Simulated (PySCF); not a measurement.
**Ways to converge the SCF of KSe⁺**

Do solver options change the result for KSe⁺, or only the number of cycles?

Method: method and basis as typed in the scripts; program: PySCF 2.14.0.

4 further runs of the same task are left out: 4 that didn't finish.

### Step 1. Starting geometry

KSe⁺: 2 atoms, charge 1, spin multiplicity 1.

Bond lengths: K1–Se2 2.645 Å.

### Step 2. The base run

File input.py:

```python
from pyscf import gto, scf

mol = gto.M(
    atom='K 0 0 0; Se 0 0 2.645',
    basis='lanl2dz',
    ecp={'K': 'lanl2dz', 'Se': 'lanl2dz'},
    charge=1,
    spin=0,
    verbose=4,
)
mf = scf.UHF(mol)
mf.kernel()
mf.mulliken_pop()
mf.dip_moment()
print('orbital energies (hartree):', [e[max(0, n-3):n+3].round(4) for e, n in zip(mf.mo_energy, mol.nelec)])
```

On the command line:

```bash
$ OMP_NUM_THREADS=1 python input.py
```

Its log is not repeated here.

In short: E(SCF) = -36.599659 Eh, 13 cycles.

The bond length is a typed value, not an optimised one. The dipole of an ion depends on the origin.

### Step 3. Level shift 0.5 hartree

Run 1 changes level shift: none → 0.5 hartree.

Edit input.py of step 2 so:

```diff
@@ -11,2 +11,3 @@
 mf = scf.UHF(mol)
+mf.level_shift = 0.5
 mf.kernel()
```

On the command line:

```bash
$ OMP_NUM_THREADS=1 python input.py
```

The log of the run:

```text
PySCF version 2.14.0

[INPUT] verbose = 4
[INPUT] num. atoms = 2
[INPUT] num. electrons = 14
[INPUT] charge = 1
[INPUT] spin (= nelec alpha-beta = 2S) = 0
[INPUT] symmetry False subgroup None
[INPUT] Mole.unit = angstrom
[INPUT] Symbol           X                Y                Z      unit          X                Y                Z       unit  Magmom
[INPUT]  1 K      0.000000000000   0.000000000000   0.000000000000 AA    0.000000000000   0.000000000000   0.000000000000 Bohr   0.0
[INPUT]  2 Se     0.000000000000   0.000000000000   2.645000000000 AA    0.000000000000   0.000000000000   4.998325599475 Bohr   0.0

nuclear repulsion = 10.8036179167032
number of shells = 9
number of NR pGTOs = 32
number of NR cGTOs = 20
basis = lanl2dz
ecp = {'K': 'lanl2dz', 'Se': 'lanl2dz'}

******** <class 'pyscf.scf.uhf.UHF'> ********
method = UHF
initial guess = minao
damping factor = 0
level_shift factor = 0.5
DIIS = <class 'pyscf.scf.diis.CDIIS'>
diis_start_cycle = 1
diis_space = 8
diis_damp = 0
SCF conv_tol = 1e-09
SCF conv_tol_grad = None
SCF max_cycles = 50
direct_scf = True
direct_scf_tol = 1e-13
number electrons alpha = 7  beta = 7
Set gradient conv threshold to 3.16228e-05
init E= -22.391234599693

[... the frontier-level lines of each cycle are left out ...]

cycle= 1 E= -36.5482917315961  delta_E= -14.2  |g|= 0.667  |ddm|= 2.32
cycle= 2 E= -36.5942589071512  delta_E= -0.046  |g|= 0.0816  |ddm|= 0.211
cycle= 3 E= -36.60114665568  delta_E= -0.00689  |g|= 0.0416  |ddm|= 0.0867
cycle= 4 E= -36.6047028193115  delta_E= -0.00356  |g|= 0.0303  |ddm|= 0.0575
cycle= 5 E= -36.6077017127253  delta_E= -0.003  |g|= 0.029  |ddm|= 0.0478
cycle= 6 E= -36.6038242600518  delta_E= 0.00388  |g|= 0.0224  |ddm|= 0.0768
cycle= 7 E= -36.6015991152551  delta_E= 0.00223  |g|= 0.0173  |ddm|= 0.0576
cycle= 8 E= -36.6006249676118  delta_E= 0.000974  |g|= 0.0122  |ddm|= 0.0388
cycle= 9 E= -36.6000678220905  delta_E= 0.000557  |g|= 0.00838  |ddm|= 0.0301
cycle= 10 E= -36.5998141815828  delta_E= 0.000254  |g|= 0.0053  |ddm|= 0.022
cycle= 11 E= -36.5997184710879  delta_E= 9.57e-05  |g|= 0.00333  |ddm|= 0.0135
cycle= 12 E= -36.5996824903962  delta_E= 3.6e-05  |g|= 0.00208  |ddm|= 0.00823
cycle= 13 E= -36.5996686664663  delta_E= 1.38e-05  |g|= 0.00132  |ddm|= 0.005
cycle= 14 E= -36.5996629026713  delta_E= 5.76e-06  |g|= 0.000837  |ddm|= 0.00319
cycle= 15 E= -36.5996604988793  delta_E= 2.4e-06  |g|= 0.000533  |ddm|= 0.00205
cycle= 16 E= -36.5996594900066  delta_E= 1.01e-06  |g|= 0.000338  |ddm|= 0.00134
cycle= 17 E= -36.5996590892766  delta_E= 4.01e-07  |g|= 0.000214  |ddm|= 0.00085
cycle= 18 E= -36.5996589323483  delta_E= 1.57e-07  |g|= 0.000135  |ddm|= 0.000534
cycle= 19 E= -36.5996588703991  delta_E= 6.19e-08  |g|= 8.49e-05  |ddm|= 0.000336
cycle= 20 E= -36.5996588458982  delta_E= 2.45e-08  |g|= 5.35e-05  |ddm|= 0.000211
cycle= 21 E= -36.5996588362248  delta_E= 9.67e-09  |g|= 3.37e-05  |ddm|= 0.000133
cycle= 22 E= -36.5996588324056  delta_E= 3.82e-09  |g|= 2.12e-05  |ddm|= 8.35e-05
cycle= 23 E= -36.5996588308967  delta_E= 1.51e-09  |g|= 1.33e-05  |ddm|= 5.25e-05
cycle= 24 E= -36.5996588302997  delta_E= 5.97e-10  |g|= 8.4e-06  |ddm|= 3.3e-05
Extra cycle  E= -36.5996588306591  delta_E= -3.59e-10  |g|= 9.24e-06  |ddm|= 1.97e-05
converged SCF energy = -36.5996588306591  <S^2> = 1.5307087e-08  2S+1 = 1
 ** Mulliken pop       alpha | beta **
pop of  0 K 3s        0.99867 | 0.99867
pop of  0 K 4s        0.02889 | 0.02889
pop of  0 K 5s       -0.00597 | -0.00597
pop of  0 K 3px       0.99530 | 0.99530
pop of  0 K 3py       0.99435 | 0.99435
pop of  0 K 3pz       0.99807 | 0.99807
pop of  0 K 4px       0.01349 | 0.01349
pop of  0 K 4py       0.00638 | 0.00638
pop of  0 K 4pz       0.00161 | 0.00161
pop of  0 K 5px      -0.00173 | -0.00173
pop of  0 K 5py      -0.00090 | -0.00090
pop of  0 K 5pz       0.00227 | 0.00227
pop of  1 Se 4s        0.22404 | 0.22404
pop of  1 Se 5s        0.77407 | 0.77407
pop of  1 Se 4px       0.49623 | 0.49624
pop of  1 Se 4py       0.00799 | 0.00798
pop of  1 Se 4pz       0.52309 | 0.52309
pop of  1 Se 5px       0.48099 | 0.48101
pop of  1 Se 5py       0.00789 | 0.00787
pop of  1 Se 5pz       0.45525 | 0.45525
In total             7.00000 | 7.00000
 ** Mulliken atomic charges   ( Nelec_alpha | Nelec_beta ) **
charge of  0K =      0.93910  (     4.03045      4.03045 )
charge of  1Se =      0.06090  (     2.96955      2.96955 )

WARN: System has nonzero charge 1; the dipole moment is origin-dependent.
Location of origin: [0. 0. 0.]

Dipole moment(X, Y, Z, Debye):  0.00000,  0.00000,  0.04325
orbital energies (hartree): [array([-1.0166, -0.5522, -0.5503, -0.256 , -0.1321, -0.0899]), array([-1.0166, -0.5522, -0.5503, -0.256 , -0.1321, -0.0899])]
```

Wall time 1.3 s (1 thread of Arm Neoverse N1, shared host).

This run: E(SCF) = -36.599659 Eh (no change), 24 cycles.

### Step 4. Second-order solver on

Run 2 changes second-order solver: off → on.

Edit input.py of step 2 so:

```diff
@@ -11,2 +11,3 @@
 mf = scf.UHF(mol)
+mf = mf.newton()
 mf.kernel()
```

On the command line:

```bash
$ OMP_NUM_THREADS=1 python input.py
```

The log of the run:

```text
[... 20 set-up lines left out, the same as in an earlier log ...]
******** <class 'pyscf.soscf.newton_ah.SecondOrderUHF'> ********
method = SecondOrderUHF
[... 2 set-up lines left out, the same as in an earlier log ...]
level_shift factor = 0
[... 10 set-up lines left out, the same as in an earlier log ...]
******** <class 'pyscf.scf.uhf.UHF'> Newton solver flags ********
SCF tol = 1e-09
conv_tol_grad = None
max. SCF cycles = 50
[... 2 set-up lines left out, the same as in an earlier log ...]
max_cycle_inner = 12
max_stepsize = 0.05
ah_start_tol = 1e+09
ah_level_shift = 0
ah_conv_tol = 1e-12
ah_lindep = 1e-14
ah_start_cycle = 1
ah_max_cycle = 40
ah_grad_trust_region = 2.5
kf_interval = 4
kf_trust_region = 5
canonicalization = True
Set conv_tol_grad to 3.16228e-05
[... 1 set-up line left out, the same as in an earlier log ...]
[... the frontier-level lines of each cycle are left out ...]
[... 1 set-up line left out, the same as in an earlier log ...]
[... 1 set-up line left out, the same as in an earlier log ...]
[... 1 set-up line left out, the same as in an earlier log ...]
Initial guess E= -36.1926964550456  |g|= 0.59148
macro= 0  E= -36.5615818900646  delta_E= -0.368885  |g|= 0.401121  3 KF 16 JK
macro= 1  E= -36.649632635554  delta_E= -0.0880507  |g|= 0.056646  3 KF 11 JK
macro= 2  E= -36.649973360963  delta_E= -0.000340725  |g|= 2.23287e-05  3 KF 10 JK
macro= 3  E= -36.649973360963  delta_E= 1.42109e-14  |g|= 5.55625e-06  1 KF 2 JK
Canonicalize SCF orbitals
macro X = 4  E=-36.649973360963  |g|= 5.55625e-06  total 11 KF 44 JK
converged SCF energy = -36.649973360963  <S^2> = 1.0000011  2S+1 = 2.236069
 ** Mulliken pop       alpha | beta **
pop of  0 K 3s        0.99869 | 0.99869
pop of  0 K 4s        0.02953 | 0.02953
pop of  0 K 5s       -0.00595 | -0.00595
pop of  0 K 3px       0.99509 | 0.99455
pop of  0 K 3py       0.99455 | 0.99509
pop of  0 K 3pz       0.99807 | 0.99807
pop of  0 K 4px       0.01046 | 0.00649
pop of  0 K 4py       0.00649 | 0.01046
pop of  0 K 4pz       0.00197 | 0.00197
pop of  0 K 5px      -0.00158 | -0.00092
pop of  0 K 5py      -0.00092 | -0.00158
pop of  0 K 5pz       0.00229 | 0.00229
pop of  1 Se 4s        0.22396 | 0.22396
pop of  1 Se 5s        0.77374 | 0.77374
pop of  1 Se 4px       0.48761 | 0.03950
pop of  1 Se 4py       0.03950 | 0.48760
pop of  1 Se 4pz       0.51881 | 0.51881
pop of  1 Se 5px       0.43358 | 0.03522
pop of  1 Se 5py       0.03522 | 0.43359
pop of  1 Se 5pz       0.45891 | 0.45891
In total             7.00000 | 7.00000
 ** Mulliken atomic charges   ( Nelec_alpha | Nelec_beta ) **
charge of  0K =      0.94263  (     4.02869      4.02869 )
charge of  1Se =      0.05737  (     2.97131      2.97131 )

WARN: System has nonzero charge 1; the dipole moment is origin-dependent.
Location of origin: [0. 0. 0.]

Dipole moment(X, Y, Z, Debye): -0.00000,  0.00000,  0.01674
orbital energies (hartree): [array([-1.012 , -0.5987, -0.5476, -0.2061, -0.1319, -0.0906]), array([-1.012 , -0.5987, -0.5476, -0.2061, -0.1319, -0.0906])]
```

It took 1.5 s on 1 thread of Arm Neoverse N1, shared host.

This run: E(SCF) = -36.649973 Eh (-1.3691 eV from the base), 4 macro-iterations, ⟨S²⟩ = 1.000.

⟨S²⟩ = 1.00 against 0.00 for a pure state: the determinant is spin-contaminated.

### Step 5. Initial guess atom

Run 3 changes initial guess: minao → atom.

Edit input.py of step 2 so:

```diff
@@ -11,2 +11,3 @@
 mf = scf.UHF(mol)
+mf.init_guess = 'atom'
 mf.kernel()
```

On the command line:

```bash
$ OMP_NUM_THREADS=1 python input.py
```

The log of the run:

```text
[... 22 set-up lines left out, the same as in an earlier log ...]
initial guess = atom
[... 13 set-up lines left out, the same as in an earlier log ...]
Spherically averaged atomic HF for {'K', 'Se'}
[... 1 set-up line left out, the same as in an earlier log ...]
******** <class 'pyscf.scf.atom_hf.AtomSphAverageRHF'> ********
method = AtomSphAverageRHF
[... 12 set-up lines left out, the same as in an earlier log ...]
atom = K
[... 1 set-up line left out, the same as in an earlier log ...]
Initial guess from minao.
init E= -28.4015202686826
cycle= 1 E= -27.805949171619  delta_E= 0.596  |g|=    0  |ddm|= 1.26
cycle= 2 E= -27.8095338785878  delta_E= -0.00358  |g|=    0  |ddm|= 0.188
cycle= 3 E= -27.8095740450568  delta_E= -4.02e-05  |g|=    0  |ddm|= 0.0217
cycle= 4 E= -27.8095741214304  delta_E= -7.64e-08  |g|=    0  |ddm|= 0.000775
cycle= 5 E= -27.8095741215837  delta_E= -1.53e-10  |g|=    0  |ddm|= 2.73e-05
Extra cycle  E= -27.8095741215837  delta_E= -4.26e-14  |g|=    0  |ddm|= 3.56e-07
Atomic HF for atom  K  converged. SCF energy = -27.8095741215837

******** <class 'pyscf.scf.atom_hf.AtomSphAverageRHF'> ********
method = AtomSphAverageRHF
initial guess = minao
damping factor = 0
level_shift factor = 0
DIIS = <class 'pyscf.scf.diis.CDIIS'>
diis_start_cycle = 1
diis_space = 8
diis_damp = 0
SCF conv_tol = 1e-09
SCF conv_tol_grad = None
SCF max_cycles = 50
direct_scf = True
direct_scf_tol = 1e-13
atom = Se
Set gradient conv threshold to 3.16228e-05
Initial guess from minao.
init E= 6.0278559385583
cycle= 1 E= -8.70605811263383  delta_E= -14.7  |g|=    0  |ddm|=  3.3
cycle= 2 E= -8.73713213542188  delta_E= -0.0311  |g|=    0  |ddm|= 0.415
cycle= 3 E= -8.73734890189454  delta_E= -0.000217  |g|=    0  |ddm|= 0.0372
cycle= 4 E= -8.73735153681427  delta_E= -2.63e-06  |g|=    0  |ddm|= 0.00372
cycle= 5 E= -8.73735153681489  delta_E= -6.22e-13  |g|=    0  |ddm|= 9.81e-07
Extra cycle  E= -8.73735153681514  delta_E= -2.49e-13  |g|=    0  |ddm|= 1.25e-06
Atomic HF for atom  Se  converged. SCF energy = -8.73735153681514

init E= -36.6972745805663
[... the frontier-level lines of each cycle are left out ...]
cycle= 1 E= -36.5852995689603  delta_E= 0.112  |g|=  0.1  |ddm|= 0.897
cycle= 2 E= -36.5966764827456  delta_E= -0.0114  |g|= 0.0164  |ddm|= 0.156
cycle= 3 E= -36.5970283691185  delta_E= -0.000352  |g|= 0.00192  |ddm|= 0.0236
cycle= 4 E= -36.5970340296111  delta_E= -5.66e-06  |g|= 0.000193  |ddm|= 0.00391
cycle= 5 E= -36.5970341097624  delta_E= -8.02e-08  |g|= 6.96e-05  |ddm|= 0.000556
cycle= 6 E= -36.5970341236837  delta_E= -1.39e-08  |g|= 3.52e-05  |ddm|= 0.000158
cycle= 7 E= -36.5970341285828  delta_E= -4.9e-09  |g|= 4.86e-06  |ddm|= 0.000134
cycle= 8 E= -36.5970341286521  delta_E= -6.93e-11  |g|= 1.26e-06  |ddm|= 1.58e-05
Extra cycle  E= -36.5970341286547  delta_E= -2.56e-12  |g|= 6.29e-07  |ddm|= 2.34e-06
converged SCF energy = -36.5970341286547  <S^2> = 4.8405724e-12  2S+1 = 1
 ** Mulliken pop       alpha | beta **
pop of  0 K 3s        0.99662 | 0.99662
pop of  0 K 4s        0.00604 | 0.00604
pop of  0 K 5s       -0.00029 | -0.00029
pop of  0 K 3px       0.99639 | 0.99639
pop of  0 K 3py       0.99639 | 0.99639
pop of  0 K 3pz       0.99192 | 0.99192
pop of  0 K 4px       0.01152 | 0.01152
pop of  0 K 4py       0.01152 | 0.01152
pop of  0 K 4pz       0.00094 | 0.00094
pop of  0 K 5px      -0.00140 | -0.00140
pop of  0 K 5py      -0.00140 | -0.00140
pop of  0 K 5pz       0.00189 | 0.00189
pop of  1 Se 4s        0.22329 | 0.22329
pop of  1 Se 5s        0.77043 | 0.77043
pop of  1 Se 4px       0.50692 | 0.50692
pop of  1 Se 4py       0.50692 | 0.50692
pop of  1 Se 4pz       0.00399 | 0.00399
pop of  1 Se 5px       0.48656 | 0.48656
pop of  1 Se 5py       0.48656 | 0.48656
pop of  1 Se 5pz       0.00517 | 0.00517
In total             7.00000 | 7.00000
 ** Mulliken atomic charges   ( Nelec_alpha | Nelec_beta ) **
charge of  0K =      0.97969  (     4.01016      4.01016 )
charge of  1Se =      0.02031  (     2.98984      2.98984 )

WARN: System has nonzero charge 1; the dipole moment is origin-dependent.
Location of origin: [0. 0. 0.]

Dipole moment(X, Y, Z, Debye):  0.00000,  0.00000,  0.69996
orbital energies (hartree): [array([-1.0174, -0.5513, -0.5513, -0.2566, -0.1333, -0.0884]), array([-1.0174, -0.5513, -0.5513, -0.2566, -0.1333, -0.0884])]
```

Wall time 1.2 s (1 thread of Arm Neoverse N1, shared host).

Outcome: E(SCF) = -36.597034 Eh (+0.0714 eV from the base), 8 cycles.

(Continued in part 2 of 2.)
